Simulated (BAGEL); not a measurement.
# CH5Ge (SMILES [CH2][GeH3]) at ROHF/6-31G(d) (density fitting with cc-pvtz-jkfit, spherical functions, property spin gap)

What is the vertical doublet–quartet gap of CH5Ge at ROHF/6-31G* (density fitting with cc-pvtz-jkfit, spherical functions, property spin gap)? 

The calculation is run with BAGEL 1.2.2.

## (1) The molecule

CH5Ge has 7 atoms, charge 0, and is taken as a doublet. SMILES: `[CH2][GeH3]`. Geometry: relaxed at PBE0-D4/def2-TZVP.

Bond lengths: C1–Ge2 1.919 Å, C1–H3 1.084 Å, C1–H4 1.084 Å, Ge2–H5 1.538 Å, Ge2–H6 1.543 Å, Ge2–H7 1.537 Å. Angles: C1–Ge2–H5 110.1°, C1–Ge2–H6 110.8°, C1–Ge2–H7 110.0°, Ge2–C1–H3 122.0°, Ge2–C1–H4 122.0°, H5–Ge2–H6 108.0°, H5–Ge2–H7 109.6°, H6–Ge2–H7 108.2°, H3–C1–H4 116.0°.

## (2) A single-point energy at ROHF/6-31G(d) (density fitting with cc-pvtz-jkfit, spherical functions, property spin gap)

input.json

```json
{ "bagel" : [

{
  "title" : "molecule",
  "basis" : "6-31gs.json",
  "df_basis" : "cc-pvtz-jkfit",
  "angstrom" : true,
  "geometry" : [
    { "atom" : "C", "xyz" : [      -0.235900,      -1.139500,       0.109200 ] },
    { "atom" : "Ge", "xyz" : [       0.174700,       0.724600,      -0.092900 ] },
    { "atom" : "H", "xyz" : [      -1.173800,      -1.561300,      -0.234100 ] },
    { "atom" : "H", "xyz" : [       0.439600,      -1.826300,       0.606600 ] },
    { "atom" : "H", "xyz" : [      -0.432200,       1.260700,      -1.400600 ] },
    { "atom" : "H", "xyz" : [      -0.409600,       1.545200,       1.075500 ] },
    { "atom" : "H", "xyz" : [       1.698500,       0.928700,      -0.109300 ] }
  ]
},

{ "title" : "rohf", "nopen" : 1 },

{ "title" : "print", "file" : "orbitals.molden", "orbitals" : true }

]}
```

The basis set 6-31G* is read from a file made from the Basis Set Exchange's data (not shown).

On the command line:

```sh
$ BAGEL_NUM_THREADS=1 BAGEL input.json > input.out
```

The log of the run:

```text
* using 1 threads per process

  ===============================================================
  ===============================================================

  *** Geometry ***

  { "atom" : "C", "xyz" : [     -0.445786,     -2.153343,      0.206358 ] },
  { "atom" : "Ge", "xyz" : [      0.330135,      1.369296,     -0.175556 ] },
  { "atom" : "H", "xyz" : [     -2.218161,     -2.950429,     -0.442385 ] },
  { "atom" : "H", "xyz" : [      0.830724,     -3.451207,      1.146308 ] },
  { "atom" : "H", "xyz" : [     -0.816740,      2.382378,     -2.646750 ] },
  { "atom" : "H", "xyz" : [     -0.774032,      2.920005,      2.032400 ] },
  { "atom" : "H", "xyz" : [      3.209700,      1.754989,     -0.206547 ] },

  Number of auxiliary basis functions:      436

  Since a DF basis is specified, we compute 2- and 3-index integrals:
    o Being stored without compression. Storage requirement is 0.011 GB

  Number of basis functions:       56
  Number of electrons      :       43

    * METHOD: MOLECULE                             0.17

  *** Open-shell HF ***

  === Nuclear Repulsion ===
   109.7208259612

      * DIIS with orbital gradients will be used.

  === ROHF iteration (6-31gs.json) ===
      0      -2115.73379009          0.02359127           0.06
      1      -2115.77895540          0.00784866           0.06
      2      -2115.78494331          0.00344249           0.06
      3      -2115.78585520          0.00089993           0.06
      4      -2115.78597904          0.00029520           0.06
      5      -2115.78600122          0.00007301           0.06
      6      -2115.78600389          0.00001426           0.06
      7      -2115.78600493          0.00000505           0.06
      8      -2115.78600507          0.00000133           0.06
      9      -2115.78600508          0.00000079           0.06
     10      -2115.78600507          0.00000044           0.06
     11      -2115.78600508          0.00000016           0.06
     12      -2115.78600508          0.00000005           0.06
     13      -2115.78600508          0.00000001           0.06
     14      -2115.78600508          0.00000000           0.06
    * SCF iteration converged.

    * S^2 (ROHF) is 0.7500

    * Permanent dipole moment:
           (    0.049513,     0.238554,    -0.026025) a.u.

    * METHOD: ROHF                                 1.06

    * METHOD: PRINT                                0.01

  ===============================================================
```

Wall time 1.4 s (1 thread of Arm Neoverse V1, shared host); peak memory 0.081 GiB.

## (3) The quartet: the energy at ROHF/6-31G(d) (density fitting with cc-pvtz-jkfit, spherical functions, property spin gap)

input.json, as its differences from that of step 2:

```diff
@@ -18,3 +18,3 @@
 
-{ "title" : "rohf", "nopen" : 1 },
+{ "title" : "rohf", "nopen" : 3 },
```

The basis set 6-31G* is read from a file made from the Basis Set Exchange's data (not shown).

On the command line:

```sh
$ BAGEL_NUM_THREADS=1 BAGEL input.json > input.out
```

The log of the run:

```text
* using 1 threads per process

  ===============================================================
  ===============================================================

  *** Geometry ***

  { "atom" : "C", "xyz" : [     -0.445786,     -2.153343,      0.206358 ] },
  { "atom" : "Ge", "xyz" : [      0.330135,      1.369296,     -0.175556 ] },
  { "atom" : "H", "xyz" : [     -2.218161,     -2.950429,     -0.442385 ] },
  { "atom" : "H", "xyz" : [      0.830724,     -3.451207,      1.146308 ] },
  { "atom" : "H", "xyz" : [     -0.816740,      2.382378,     -2.646750 ] },
  { "atom" : "H", "xyz" : [     -0.774032,      2.920005,      2.032400 ] },
  { "atom" : "H", "xyz" : [      3.209700,      1.754989,     -0.206547 ] },

  Number of auxiliary basis functions:      436

  Since a DF basis is specified, we compute 2- and 3-index integrals:
    o Being stored without compression. Storage requirement is 0.011 GB

  Number of basis functions:       56
  Number of electrons      :       43

    * METHOD: MOLECULE                             0.17

  *** Open-shell HF ***

  === Nuclear Repulsion ===
   109.7208259612

      * DIIS with orbital gradients will be used.

  === ROHF iteration (6-31gs.json) ===
      0      -2115.33442264          0.02634556           0.06
      1      -2115.40284812          0.01379939           0.06
      2      -2115.42215049          0.00704198           0.06
      3      -2115.42893899          0.00239381           0.06
      4      -2115.43234495          0.00147533           0.06
      5      -2115.43351081          0.00119685           0.06
      6      -2115.43448216          0.00122118           0.06
      7      -2115.43355435          0.00106718           0.07
      8      -2115.43335087          0.00077519           0.07
      9      -2115.43304156          0.00053646           0.06
[... 55 lines of this table left out ...]
     65      -2115.43564425          0.00000001           0.06
     66      -2115.43564425          0.00000001           0.06
     67      -2115.43564425          0.00000001           0.06
     68      -2115.43564425          0.00000001           0.07
    * SCF iteration converged.

    * S^2 (ROHF) is 3.7500

    * Permanent dipole moment:
           (   -0.174683,     0.610198,     0.428080) a.u.

    * METHOD: ROHF                                 4.46

    * METHOD: PRINT                                0.01

  ===============================================================
```

Wall time 4.8 s (1 thread of Arm Neoverse V1, shared host); peak memory 0.081 GiB.

## (4) Outcome

At ROHF/6-31G* (density fitting with cc-pvtz-jkfit, spherical functions, property spin gap):

| quantity | value |
| --- | --- |
| run 1, ROHF/6-31G*: total energy | -2115.78601 Eh |
| run 1, ROHF/6-31G*: dipole moment | 0.62 D |
| run 1, ROHF/6-31G*: ⟨S²⟩ | 0.750 |
| quartet: total energy | -2115.43564 Eh |
| quartet: dipole moment | 1.95 D |
| quartet: ⟨S²⟩ | 3.750 |
| vertical energy of the quartet above the doublet | 9.534 eV |

At this shape the quartet lies 9.53 eV (920 kJ/mol) above the doublet.
